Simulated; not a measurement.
**Cs2Cu: a trial structure relaxed**

Where does Cs2Cu go from the start given, Li2Pt type (P6/mmm, No. 191)?

Computed with an electronic-structure code (DFT PBE, scalar-relativistic, plane waves, PAW, unless a step's input says otherwise).

1 further run of the same task is left out (it didn't finish).

## (1) The structure to begin with

It takes space group P6/mmm (No. 191, hexagonal). The conventional cell has a = 5.753 Å, b = 5.753 Å, c = 3.657 Å, α = 90.00°, β = 90.00°, γ = 120.00°. Cs (site symmetry -6m2) is surrounded by 5 Cs at 3.32 to 3.66 Å and 6 Cu at 3.79 Å. Cu (site symmetry 6/mmm) is surrounded by 2 Cu at 3.66 Å and 12 Cs at 3.79 Å.

As a file:

```xyz
3
Lattice="5.7534 0.0000 0.0000 -2.8767 4.9826 0.0000 0.0000 0.0000 3.6574" Properties=species:S:1:pos:R:3 pbc="T T T"
Cs    0.0000    3.3217    1.8287
Cs    2.8767    1.6609    1.8287
Cu    0.0000    0.0000    0.0000
```

## (2) Probe: one point at the start

input.yaml

```yaml
crystal:
  lattice:
    - [5.7534317008, 0.0, 0.0]
    - [-2.8767158504, 4.982618012, 0.0]
    - [0.0, 0.0, 3.6574021649]
  atoms:
    - { symbol: Cs, position: [0.3333333333, 0.6666666667, 0.5] }
    - { symbol: Cs, position: [0.6666666667, 0.3333333333, 0.5] }
    - { symbol: Cu, position: [0.0, 0.0, 0.0] }
basis:
  ecutwfc: 420
kpoints:
  mp_grid: { grid: [6, 6, 6] }
hamiltonian:
  xc: pbe
scf:
  occupations: { method: gaussian, width: 0.1 }
  lower_state_search: "off"
output:
  forces: true
  stress: true
  eigenvalues: true
```

The run is started by

```bash
$ dft run input.yaml --threads 1 --pin off --max-ram 2560MiB --backend cpu --events-out ev --progress --plain --runs-dir out
```

Output (excerpt; [...] marks lines left out):

```text
Warning: RAYON_NUM_THREADS=1 ignored (pool sized by the plan → 1); use --threads N
[...]
Pseudopotentials: kind: paw
Pseudopotential: Cs, paw, valence charge 9, recommended cutoff 420 eV (normal), Cs.paw
Pseudopotential: Cu, paw, valence charge 19, recommended cutoff 420 eV (normal), Cu.paw
Functional definition: PBE
[...]
Crystal: 3 atoms, lattice volume = 104.847 Å³
Basis set: ecut = 420 eV, 2089 PW (Γ), exchange–correlation on 80×80×50 points (8 copies of the dense FFT grid, shifted against one another)
Bands: 23, of which v1, the nominal top of the filled ones, is band 19 counted from 1 (18 counted from 0)
Symmetry: 24 space group operations
Space group: P6/mmm (ITA 191), of the structure as read, at distance tolerance 4.7e-5 Å
k-points: 28 of 216
[...]
SCF iter   1: F=—  HF=-17964.552135 eV  |F-HF|=—  |Δ(HF+E_count)|=         —  Δρ=4.11e-3  dr2=3.13e-2  ethr=1.77e-3  ⟨swp⟩=6.5  Hψ=3167  notcnv=0
[...]
SCF iter   9: F=-17964.542942 eV  HF=-17964.542942 eV  |F-HF|=4.67e-9  |Δ(HF+E_count)|=   9.47e-9  Δρ=2.10e-6  dr2=7.19e-9  ethr=2.70e-10  ⟨swp⟩=5.2  Hψ=2522  notcnv=0
[...]
SCF converged after 9 iterations
Free energy (F): -17964.542942 eV
[...]
E sigma→0 (E₀):  -17964.534731 eV
Entropy (-TS):   -0.016422 eV (-5.474 meV/atom)
Fermi energy:    8.973625 eV
[...]
--- Forces (eV/Å), atoms counted from 1 ---
  atom   1  Cs     0.00000000     0.00000000     0.00000000
  atom   2  Cs     0.00000000     0.00000000     0.00000000
  atom   3  Cu    -0.00000000     0.00000000     0.00000000
[...]
--- Stress (GPa, compression-positive) ---
        4.643020       0.000000       0.000000
        0.000000       4.643020       0.000000
        0.000000       0.000000       2.590428
  P = ⅓ Tr σ = 3.9588 GPa (39.588 kbar)
--- Band table (eV; the first three rows and the last of 28) ---
  k-point 0: bands = ["-103.1258", "-60.5382", "-60.5382", "-60.4817", "-15.2938", "-14.4706", "-2.8961", "-2.8961", "-1.0537", "-0.8544", "-0.8544", "-0.3686", "5.2158", "6.5153", "6.6366", "6.6366", "6.7509", "6.7509", "9.5566", "9.9416", "9.9416", "11.5601", "13.3783"]
[...]
```

It took 3.8 s on 1 thread of AMD EPYC 9B14 (Zen 4), shared host; peak memory 0.44 GiB.

Read-out: pressure 4.0 GPa, largest force 0.00 eV/Å, gap on this mesh none (metal). By this gap the next run takes a mesh of 12×12×12.

## (3) The relaxation

input.yaml, as its differences from that of step 2:

```diff
@@ -12,3 +12,3 @@
 kpoints:
-  mp_grid: { grid: [6, 6, 6] }
+  mp_grid: { grid: [12, 12, 12] }
 hamiltonian:
@@ -17,3 +17,2 @@
   occupations: { method: gaussian, width: 0.1 }
-  lower_state_search: "off"
 output:
@@ -22 +21,6 @@
   eigenvalues: true
+relax:
+  adjacent_minimum: "off"
+  f_tol: 0.01
+  max_steps: 80
+  cell: { stress_tol: 0.05 }
```

The run is started by

```bash
$ dft run input.yaml --threads 1 --pin off --max-ram 2560MiB --backend cpu --events-out ev --progress --plain --runs-dir out
```

Output:

```text
Warning: RAYON_NUM_THREADS=1 ignored (pool sized by the plan → 1); use --threads N
Engine: dft, x86_64-unknown-linux-gnu
Pseudopotentials: kind: paw
Pseudopotential: Cs, paw, valence charge 9, recommended cutoff 420 eV (normal), Cs.paw
Pseudopotential: Cu, paw, valence charge 19, recommended cutoff 420 eV (normal), Cu.paw
Functional definition: PBE
  parameter kappa = 0.804
  parameter beta = 0.06672455060314922
  exchange = pbe_x(kappa = kappa, mu = beta*pi^2/3)
  correlation = pbe_c(beta = beta)
Crystal: 3 atoms, lattice volume = 104.847 Å³
Basis set: ecut = 420 eV, 2089 PW (Γ), exchange–correlation on 80×80×50 points (8 copies of the dense FFT grid, shifted against one another)
Bands: 23, of which v1, the nominal top of the filled ones, is band 19 counted from 1 (18 counted from 0)
Symmetry: 24 space group operations
Space group: P6/mmm (ITA 191), of the structure as read, at distance tolerance 4.7e-5 Å
k-points: 133 of 1728
Non-local potential: Cs, projectors of the file, l = 0: 3, l = 1: 2, l = 2: 2, l = 3: 2
Non-local potential: Cu, projectors of the file, l = 0: 3, l = 1: 2, l = 2: 3, l = 3: 1
PAW form: soft (Blöchl's): semilocal exchange-correlation on the pseudo side does not see the compensation charge
PAW one-centre angular grid: Cs, 194 points (default); XC on 64 Gauss nodes
PAW one-centre angular grid: Cu, 590 points (default); XC on 64 Gauss nodes
Initial density: superposition of atomic densities (neutral atoms: chi_scale 0, normalization atom), corrected by the library's trained network
Initial wavefunctions: pseudopotential atomic-orbital guess
Functional: x = pbe(κ = 0.804, μ = 0.2195149727645171), c = pbe(β = 0.06672455060314922)
SCF iter   1: F=—  HF=-17964.567904 eV  |F-HF|=—  |Δ(HF+E_count)|=         —  Δρ=4.16e-3  dr2=3.37e-2  ethr=1.77e-3  ⟨swp⟩=6.3  Hψ=15035  notcnv=0
preconditioner: auto → Kerker (q_TF=auto, 2.293 Å⁻¹)  [metal: Δε(μ)=0.004 eV  Ē_g=7.805 eV  σ=0.100 eV  W_gap=0.02  n_scr=26 (ndim 8)  ℏωp=18.1 eV  f_vac=0.000  D(μ)=2.30/eV (n_scr^D=8)]
SCF iter   2: F=—  HF=-17964.562866 eV  |F-HF|=—  |Δ(HF+E_count)|=   5.04e-3  Δρ=2.75e-3  dr2=2.11e-2  ethr=9.12e-5  ⟨swp⟩=1.9  Hψ=5392  notcnv=0
SCF iter   3: F=—  HF=-17964.561002 eV  |F-HF|=—  |Δ(HF+E_count)|=   1.86e-3  Δρ=4.62e-3  dr2=1.58e-2  ethr=5.71e-5  ⟨swp⟩=2.0  Hψ=3981  notcnv=0  defer=6
SCF iter   4: F=—  HF=-17964.557071 eV  |F-HF|=—  |Δ(HF+E_count)|=   3.93e-3  Δρ=6.01e-4  dr2=3.99e-4  ethr=4.28e-5  ⟨swp⟩=2.7  Hψ=5601  notcnv=0  defer=6
SCF iter   5: F=—  HF=-17964.557184 eV  |F-HF|=—  |Δ(HF+E_count)|=   1.13e-4  Δρ=2.60e-4  dr2=7.73e-5  ethr=1.08e-6  ⟨swp⟩=2.6  Hψ=5504  notcnv=0  defer=8
SCF iter   6: F=—  HF=-17964.557185 eV  |F-HF|=—  |Δ(HF+E_count)|=   8.48e-7  Δρ=1.21e-4  dr2=1.15e-5  ethr=2.09e-7  ⟨swp⟩=2.0  Hψ=4019  notcnv=0  defer=8
SCF iter   7: F=—  HF=-17964.557187 eV  |F-HF|=—  |Δ(HF+E_count)|=   1.54e-6  Δρ=3.68e-5  dr2=1.44e-6  ethr=3.10e-8  ⟨swp⟩=2.4  Hψ=4176  notcnv=0  defer=8
SCF iter   8: F=-17964.557187 eV  HF=-17964.557187 eV  |F-HF|=1.31e-9  |Δ(HF+E_count)|=   1.41e-7  Δρ=7.82e-6  dr2=6.85e-8  ethr=2.70e-10  ⟨swp⟩=4.7  Hψ=13708  notcnv=0
SCF 1 converged in 8 iterations: F = -17964.557187 eV  dr2 = 6.85e-8
relax step   1: F+E_penalty+E_count = -17964.55718659 eV  Δ(F+E_penalty+E_count) = +0.000e0 eV  max|allowed force component| = 3.855e-19 eV/Å  Δτ_max = 0.0000 Å  P = +4.277 GPa  Ω = 104.847 Å³  (8 SCF iters, dr2 threshold 1.00e-7 eV, accepted)
Crystal: 3 atoms, lattice volume = 117.451 Å³
Basis set: ecut = 420 eV, 2287 PW (Γ), exchange–correlation on 80×80×50 points (8 copies of the dense FFT grid, shifted against one another)
Initial density: handed on by an earlier stage of this run
Initial wavefunctions: those handed on with the density
iter 1 solved again at ethr=1.53e-3 eV; its pass at ethr=3.10e-3 eV (dr2=5.66e-1 eV) is discarded
SCF iter   1: F=—  HF=-17964.924643 eV  |F-HF|=—  |Δ(HF+E_count)|=         —  Δρ=2.18e-2  dr2=5.63e-1  ethr=1.53e-3  ⟨swp⟩=1.0  Hψ=19765  notcnv=0
preconditioner: auto → Kerker (q_TF=auto, 2.251 Å⁻¹)  [metal: Δε(μ)=0.005 eV  Ē_g=7.945 eV  σ=0.100 eV  W_gap=0.03  n_scr=26 (ndim 8)  ℏωp=17.1 eV  f_vac=0.000  D(μ)=2.93/eV (n_scr^D=26)]
SCF iter   2: F=—  HF=-17964.893561 eV  |F-HF|=—  |Δ(HF+E_count)|=   3.11e-2  Δρ=2.16e-2  dr2=2.50e-1  ethr=1.52e-3  ⟨swp⟩=3.0  Hψ=5013  notcnv=0
SCF iter   3: F=—  HF=-17964.825430 eV  |F-HF|=—  |Δ(HF+E_count)|=   6.81e-2  Δρ=3.73e-3  dr2=4.23e-2  ethr=6.77e-4  ⟨swp⟩=2.0  Hψ=5466  notcnv=0  defer=13
SCF iter   4: F=—  HF=-17964.814371 eV  |F-HF|=—  |Δ(HF+E_count)|=   1.11e-2  Δρ=3.91e-3  dr2=9.49e-3  ethr=1.14e-4  ⟨swp⟩=2.0  Hψ=4176  notcnv=0  defer=13
SCF iter   5: F=—  HF=-17964.817435 eV  |F-HF|=—  |Δ(HF+E_count)|=   3.06e-3  Δρ=3.94e-3  dr2=1.93e-2  ethr=2.57e-5  ⟨swp⟩=2.0  Hψ=4926  notcnv=0  defer=13
SCF iter   6: F=—  HF=-17964.815015 eV  |F-HF|=—  |Δ(HF+E_count)|=   2.42e-3  Δρ=2.19e-3  dr2=5.76e-3  ethr=2.57e-5  ⟨swp⟩=2.0  Hψ=3441  notcnv=0  defer=13
SCF iter   7: F=—  HF=-17964.814071 eV  |F-HF|=—  |Δ(HF+E_count)|=   9.44e-4  Δρ=4.78e-4  dr2=2.58e-4  ethr=1.56e-5  ⟨swp⟩=2.0  Hψ=3713  notcnv=0  defer=13
SCF iter   8: F=—  HF=-17964.814011 eV  |F-HF|=—  |Δ(HF+E_count)|=   6.00e-5  Δρ=2.91e-5  dr2=9.29e-7  ethr=6.97e-7  ⟨swp⟩=2.0  Hψ=3906  notcnv=0  defer=13
SCF iter   9: F=-17964.814011 eV  HF=-17964.814011 eV  |F-HF|=9.38e-9  |Δ(HF+E_count)|=   4.38e-7  Δρ=5.17e-6  dr2=3.20e-8  ethr=8.11e-10  ⟨swp⟩=7.4  Hψ=15443  notcnv=0
SCF 2 converged in 9 iterations: F = -17964.814011 eV  dr2 = 3.20e-8
relax step   2: F+E_penalty+E_count = -17964.81401133 eV  Δ(F+E_penalty+E_count) = -2.568e-1 eV  max|allowed force component| = 9.252e-18 eV/Å  Δτ_max = 0.0000 Å  P = +2.251 GPa  Ω = 117.451 Å³  energy of the carried Pulay correction = -8.079e-4 eV  (9 SCF iters, dr2 threshold 3.00e-7 eV, accepted)
Crystal: 3 atoms, lattice volume = 133.712 Å³
Basis set: ecut = 420 eV, 2629 PW (Γ), exchange–correlation on 80×80×50 points (8 copies of the dense FFT grid, shifted against one another)
iter 1 solved again at ethr=1.92e-3 eV; its pass at ethr=3.10e-3 eV (dr2=7.10e-1 eV) is discarded
SCF iter   1: F=—  HF=-17965.112892 eV  |F-HF|=—  |Δ(HF+E_count)|=         —  Δρ=2.23e-2  dr2=7.12e-1  ethr=1.92e-3  ⟨swp⟩=1.0  Hψ=19968  notcnv=0
preconditioner: auto → Kerker (q_TF=auto, 2.202 Å⁻¹)  [metal: Δε(μ)=0.023 eV  Ē_g=7.856 eV  σ=0.100 eV  W_gap=0.13  n_scr=26 (ndim 8)  ℏωp=16.1 eV  f_vac=0.000  D(μ)=2.36/eV (n_scr^D=8)]
SCF iter   2: F=—  HF=-17965.062296 eV  |F-HF|=—  |Δ(HF+E_count)|=   5.06e-2  Δρ=2.14e-2  dr2=2.76e-1  ethr=1.92e-3  ⟨swp⟩=3.1  Hψ=5023  notcnv=0
SCF iter   3: F=—  HF=-17964.986503 eV  |F-HF|=—  |Δ(HF+E_count)|=   7.58e-2  Δρ=4.65e-3  dr2=7.29e-2  ethr=7.45e-4  ⟨swp⟩=2.0  Hψ=6617  notcnv=0  defer=8
SCF iter   4: F=—  HF=-17964.968702 eV  |F-HF|=—  |Δ(HF+E_count)|=   1.78e-2  Δρ=3.43e-3  dr2=9.07e-3  ethr=1.97e-4  ⟨swp⟩=2.0  Hψ=4249  notcnv=0  defer=8
SCF iter   5: F=—  HF=-17964.974519 eV  |F-HF|=—  |Δ(HF+E_count)|=   5.82e-3  Δρ=5.31e-3  dr2=3.77e-2  ethr=2.45e-5  ⟨swp⟩=2.0  Hψ=5901  notcnv=0  defer=7  recentre
SCF iter   6: F=—  HF=-17964.968223 eV  |F-HF|=—  |Δ(HF+E_count)|=   6.30e-3  Δρ=8.31e-4  dr2=7.58e-4  ethr=2.45e-5  ⟨swp⟩=2.0  Hψ=3979  notcnv=0  defer=7
SCF iter   7: F=—  HF=-17964.968106 eV  |F-HF|=—  |Δ(HF+E_count)|=   1.17e-4  Δρ=8.95e-5  dr2=2.49e-5  ethr=2.05e-6  ⟨swp⟩=2.0  Hψ=4628  notcnv=0  defer=7
SCF iter   8: F=—  HF=-17964.968097 eV  |F-HF|=—  |Δ(HF+E_count)|=   9.60e-6  Δρ=6.46e-5  dr2=5.24e-6  ethr=6.74e-8  ⟨swp⟩=2.3  Hψ=5345  notcnv=0  defer=7
SCF iter   9: F=-17964.968097 eV  HF=-17964.968097 eV  |F-HF|=1.23e-9  |Δ(HF+E_count)|=   2.98e-7  Δρ=6.86e-6  dr2=7.67e-8  ethr=8.11e-10  ⟨swp⟩=6.0  Hψ=17306  notcnv=0
SCF 3 converged in 9 iterations: F = -17964.968097 eV  dr2 = 7.67e-8
relax step   3: F+E_penalty+E_count = -17964.96809650 eV  Δ(F+E_penalty+E_count) = -1.541e-1 eV  max|allowed force component| = 2.776e-17 eV/Å  Δτ_max = 0.0000 Å  P = +0.834 GPa  Ω = 133.712 Å³  energy of the carried Pulay correction = -1.724e-3 eV  (9 SCF iters, dr2 threshold 3.00e-7 eV, accepted)
[... 14 lines left out ...]
relax step   4: F+E_penalty+E_count = -17965.00296063 eV  Δ(F+E_penalty+E_count) = -3.486e-2 eV  max|allowed force component| = 5.551e-17 eV/Å  Δτ_max = 0.0000 Å  P = -0.065 GPa  Ω = 146.431 Å³  energy of the carried Pulay correction = -2.359e-3 eV  (9 SCF iters, dr2 threshold 3.00e-7 eV, accepted)
[... 12 lines left out ...]
relax step   5: F+E_penalty+E_count = -17965.00413697 eV  Δ(F+E_penalty+E_count) = -1.176e-3 eV  max|allowed force component| = 2.776e-17 eV/Å  Δτ_max = 0.0000 Å  P = -0.023 GPa  Ω = 146.077 Å³  energy of the carried Pulay correction = -2.341e-3 eV  (7 SCF iters, dr2 threshold 8.00e-8 eV, accepted)
[... 12 lines left out ...]
relax step   6: F+E_penalty+E_count = -17965.00440716 eV  Δ(F+E_penalty+E_count) = -2.702e-4 eV  max|allowed force component| = 9.252e-18 eV/Å  Δτ_max = 0.0000 Å  P = -0.001 GPa  Ω = 145.931 Å³  energy of the carried Pulay correction = -2.334e-3 eV  (7 SCF iters, dr2 threshold 1.44e-8 eV, accepted)
[... 16 lines left out ...]
relax step   7: F+E_penalty+E_count = -17965.03414534 eV  Δ(F+E_penalty+E_count) = -2.974e-2 eV  max|allowed force component| = 2.776e-17 eV/Å  Δτ_max = 0.0000 Å  P = +0.473 GPa  Ω = 145.931 Å³  stress off target by 5.48e-1 GPa  SCF on the basis re-selected at this cell (its energy is not comparable with the rows above)  (11 SCF iters)
[... 15 lines left out ...]
relax step   8: F+E_penalty+E_count = -17965.05123986 eV  Δ(F+E_penalty+E_count) = -1.709e-2 eV  max|allowed force component| = 4.626e-18 eV/Å  Δτ_max = 0.0000 Å  P = +0.277 GPa  Ω = 153.232 Å³  energy of the carried Pulay correction = -4.961e-4 eV  (9 SCF iters, dr2 threshold 3.00e-7 eV, accepted)
[... 14 lines left out ...]
relax step   9: F+E_penalty+E_count = -17965.06105916 eV  Δ(F+E_penalty+E_count) = -9.819e-3 eV  max|allowed force component| = 2.621e-17 eV/Å  Δτ_max = 0.0000 Å  P = +0.003 GPa  Ω = 165.295 Å³  energy of the carried Pulay correction = -1.847e-3 eV  (9 SCF iters, dr2 threshold 2.99e-7 eV, accepted)
iter 1 solved again at ethr=1.16e-6 eV; its pass at ethr=3.10e-3 eV (dr2=4.30e-4 eV) is discarded
SCF iter   1: F=—  HF=-17965.036631 eV  |F-HF|=—  |Δ(HF+E_count)|=         —  Δρ=6.96e-4  dr2=7.75e-5  ethr=1.16e-6  ⟨swp⟩=3.3  Hψ=22980  notcnv=0
preconditioner: auto → Kerker (q_TF=auto, 2.126 Å⁻¹)  [metal: Δε(μ)=0.007 eV  Ē_g=7.325 eV  σ=0.100 eV  W_gap=0.04  n_scr=26 (ndim 8)  ℏωp=14.4 eV  f_vac=0.000  D(μ)=2.41/eV (n_scr^D=8)]
SCF iter   2: F=—  HF=-17965.055765 eV  |F-HF|=—  |Δ(HF+E_count)|=   1.91e-2  Δρ=4.76e-4  dr2=1.07e-4  ethr=2.09e-7  ⟨swp⟩=2.1  Hψ=4814  notcnv=0
SCF iter   3: F=—  HF=-17965.058593 eV  |F-HF|=—  |Δ(HF+E_count)|=   2.83e-3  Δρ=2.58e-4  dr2=2.84e-6  ethr=2.09e-7  ⟨swp⟩=2.0  Hψ=3928  notcnv=0
SCF iter   4: F=—  HF=-17965.061387 eV  |F-HF|=—  |Δ(HF+E_count)|=   2.79e-3  Δρ=1.20e-4  dr2=5.64e-6  ethr=7.67e-9  ⟨swp⟩=2.1  Hψ=5453  notcnv=0
SCF iter   5: F=—  HF=-17965.061918 eV  |F-HF|=—  |Δ(HF+E_count)|=   5.31e-4  Δρ=2.60e-5  dr2=6.37e-7  ethr=7.67e-9  ⟨swp⟩=2.0  Hψ=3948  notcnv=0
SCF iter   6: F=—  HF=-17965.061944 eV  |F-HF|=—  |Δ(HF+E_count)|=   2.67e-5  Δρ=5.14e-6  dr2=7.08e-8  ethr=1.72e-9  ⟨swp⟩=2.0  Hψ=3947  notcnv=0
SCF iter   7: F=—  HF=-17965.061945 eV  |F-HF|=—  |Δ(HF+E_count)|=   3.50e-7  Δρ=1.93e-6  dr2=1.19e-8  ethr=1.91e-10  ⟨swp⟩=2.0  Hψ=3849  notcnv=0
SCF iter   8: F=—  HF=-17965.061945 eV  |F-HF|=—  |Δ(HF+E_count)|=   2.00e-9  Δρ=8.30e-7  dr2=4.24e-9  ethr=3.22e-11  ⟨swp⟩=2.4  Hψ=4453  notcnv=0
SCF iter   9: F=—  HF=-17965.061945 eV  |F-HF|=—  |Δ(HF+E_count)|=  1.53e-10  Δρ=2.92e-7  dr2=3.15e-10  ethr=1.15e-11  ⟨swp⟩=2.0  Hψ=3908  notcnv=0
SCF iter  10: F=—  HF=-17965.061945 eV  |F-HF|=—  |Δ(HF+E_count)|=  3.27e-11  Δρ=1.43e-7  dr2=5.58e-11  ethr=1.00e-12  ⟨swp⟩=2.6  Hψ=4590  notcnv=0
SCF iter  11: F=-17965.061945 eV  HF=-17965.061945 eV  |F-HF|=0.00e0  |Δ(HF+E_count)|=    0.00e0  Δρ=5.37e-8  dr2=5.68e-12  ethr=1.00e-12  ⟨swp⟩=5.7  Hψ=12555  notcnv=0
SCF 10 converged in 11 iterations: F = -17965.061945 eV  dr2 = 5.68e-12
relax step  10: F+E_penalty+E_count = -17965.06194459 eV  Δ(F+E_penalty+E_count) = -8.854e-4 eV  max|allowed force component| = 3.547e-17 eV/Å  Δτ_max = 0.0000 Å  P = -0.003 GPa  Ω = 165.295 Å³  stress off target by 1.22e-2 GPa  SCF on the basis re-selected at this cell (its energy is not comparable with the rows above)  (11 SCF iters)
basis re-selected at this cell: Δ(F+E_penalty+E_count) = -8.854e-4 eV, ΔP = -0.006 GPa vs the last step (what re-selecting the basis moved, of the pressure what is left beyond the Pulay correction that the steps carried, after the strain that the cell walked since its last selection, with what the two solves' SCF thresholds leave and, on support functions, any second-order correction that the steps lacked; it is no measure of the basis error at this ecutwfc). This SCF's stress stands 1.22e-2 GPa from its target on what of the cell is left free (relax.cell.stress_tol is 5.00e-2 GPa) and its largest allowed force component is 3.55e-17 eV/Å (relax.f_tol is 1.00e-2 eV/Å): within both
SCF converged after 11 iterations
Free energy (F): -17965.061945 eV
Harris-Foulkes:  -17965.061945 eV  (|F-HF|=0.00e0)
Internal energy: -17965.049899 eV  (E = F + TS)
E sigma→0 (E₀):  -17965.055922 eV
Entropy (-TS):   -0.012045 eV (-4.015 meV/atom)
Fermi energy:    5.120121 eV
--- Per-component energies (eV) ---
  E_band       = -697.529377
  E_kinetic    = 583.495185
  E_local      = -7320.435751  (includes V_loc(G=0)·N_el)
  E_nonlocal   = 460.777976
  E_hartree    = 3226.542196
  E_xc         = -433.600796
  E_vxc        = -362.197150  (∫ρ·V_xc dr)
  E_paw        = -11806.486405  (= ΣΔE_a)
  E_vpaw       = -512.254136  (= ΣTr[D̂ρ^β])
  E_aug_tail   = 0.000279  (compensation charges beyond the density's cutoff)
  E_ewald      = -2675.342584
  E_smearing   = -0.012045  (= −TS)
  E_closure    = 0.000000  (closes the sum)
  Σ components = -17965.061945   (vs F -17965.061945, Δ=0.00e0)
--- Forces (eV/Å), atoms counted from 1 ---
  atom   1  Cs    -0.00000000     0.00000000     0.00000000
  atom   2  Cs     0.00000000    -0.00000000    -0.00000000
  atom   3  Cu    -0.00000000    -0.00000000     0.00000000
  max |Σ_I F_I| component: 4.63e-18 eV/Å
--- Stress (GPa, compression-positive) ---
        0.001538       0.000000       0.000000
       -0.000000       0.001538      -0.000000
        0.000000      -0.000000      -0.012213
  P = ⅓ Tr σ = -0.0030 GPa (-0.030 kbar)
--- Band table (eV; the first three rows and the last of 133) ---
  k-point 0: bands = ["-106.4288", "-63.8451", "-63.8451", "-63.8106", "-19.0940", "-18.8629", "-6.3116", "-6.3116", "-5.6391", "-5.4049", "-5.4049", "-5.3826", "2.0131", "3.2794", "3.3068", "3.3068", "3.3672", "3.3672", "5.7333", "5.8834", "5.8834", "6.9268", "7.5215"]
  k-point 1: bands = ["-106.4289", "-63.8451", "-63.8451", "-63.8106", "-19.0916", "-18.8608", "-6.3068", "-6.3068", "-5.6791", "-5.4146", "-5.4015", "-5.4015", "2.0842", "3.2885", "3.3050", "3.3050", "3.3619", "3.3619", "5.8544", "5.9173", "5.9173", "7.0895", "7.4255"]
  k-point 2: bands = ["-106.4288", "-63.8451", "-63.8451", "-63.8106", "-19.0852", "-18.8550", "-6.2939", "-6.2939", "-5.7853", "-5.5004", "-5.3921", "-5.3921", "2.2872", "3.2996", "3.2996", "3.3124", "3.3478", "3.3478", "6.0147", "6.0147", "6.1786", "7.0788", "7.0788"]
  k-point 132: bands = ["-106.4289", "-63.8451", "-63.8451", "-63.8106", "-18.9470", "-18.9470", "-6.3650", "-6.0086", "-6.0086", "-5.8070", "-5.8070", "-5.1932", "3.1188", "3.2996", "3.2996", "3.3165", "3.3165", "3.6163", "5.3270", "5.5525", "5.5525", "6.8967", "7.2959"]
--- Relaxed structure (8 steps of the walk, 8 accepted, 2 SCFs on fresh bases) ---
  F+E_penalty+E_count = -17965.06194459 eV   max|allowed force component| = 3.547e-17 eV/Å   (the final SCF, on the basis selected at the relaxed cell)
  cell:  # Å, volume = 165.2952 Å³
    - [6.597872887586502, 0.0, 0.0]
    - [-3.298936443793251, 5.713925531590501, 0.0]
    - [0.0, 0.0, 4.384516670600958]
  atoms:
    - { symbol: Cs, position: [0.3333333333333333, 0.6666666666666666, 0.5] }
    - { symbol: Cs, position: [0.6666666666666666, 0.3333333333333333, 0.5] }
    - { symbol: Cu, position: [2.018395597301926e-34, 2.52318011584717e-35, 0.0] }
```

It took 2.5 min on 1 thread of AMD EPYC 9B14 (Zen 4), shared host; peak memory 0.72 GiB.

Relaxation path:

| step | energy from step 1 (eV/cell) | largest force component (eV/Å) | pressure (GPa) | volume (Å³) |
| --- | --- | --- | --- | --- |
| 1 | 0.0000 | 0.0000 | 4.28 | 104.85 |
| 2 | -0.2568 | 0.0000 | 2.25 | 117.45 |
| 3 | -0.4109 | 0.0000 | 0.83 | 133.71 |
| 4 | -0.4458 | 0.0000 | -0.06 | 146.43 |
| 5 | -0.4470 | 0.0000 | -0.02 | 146.08 |
| 6 | -0.4472 | 0.0000 | 0.00 | 145.93 |
| 7 | -0.4770 | 0.0000 | 0.47 | 145.93 |
| 8 | -0.4941 | 0.0000 | 0.28 | 153.23 |
| 9 | -0.5039 | 0.0000 | 0.00 | 165.30 |
| 10 | -0.5048 | 0.0000 | 0.00 | 165.30 |

Step 1 is the start. Steps 7, 10 each repeat the geometry before them on a plane-wave basis chosen anew, so the energy can jump there without any move.

|  | before | after | change |
| --- | --- | --- | --- |
| a (Å) | 5.753 | 6.598 | +14.7 % |
| b (Å) | 5.753 | 6.598 | +14.7 % |
| c (Å) | 3.657 | 4.385 | +19.9 % |
| volume (Å³/atom) | 34.95 | 55.10 | +57.7 % |
| shortest distance (Å) | 3.322 | 3.809 | +14.7 % |
| space group (0.01 Å) | P6/mmm | P6/mmm | same |

The run keeps the 24 symmetry operations of the start, so it could not have lowered the symmetry.

(Part 1 of 2 ends here.)
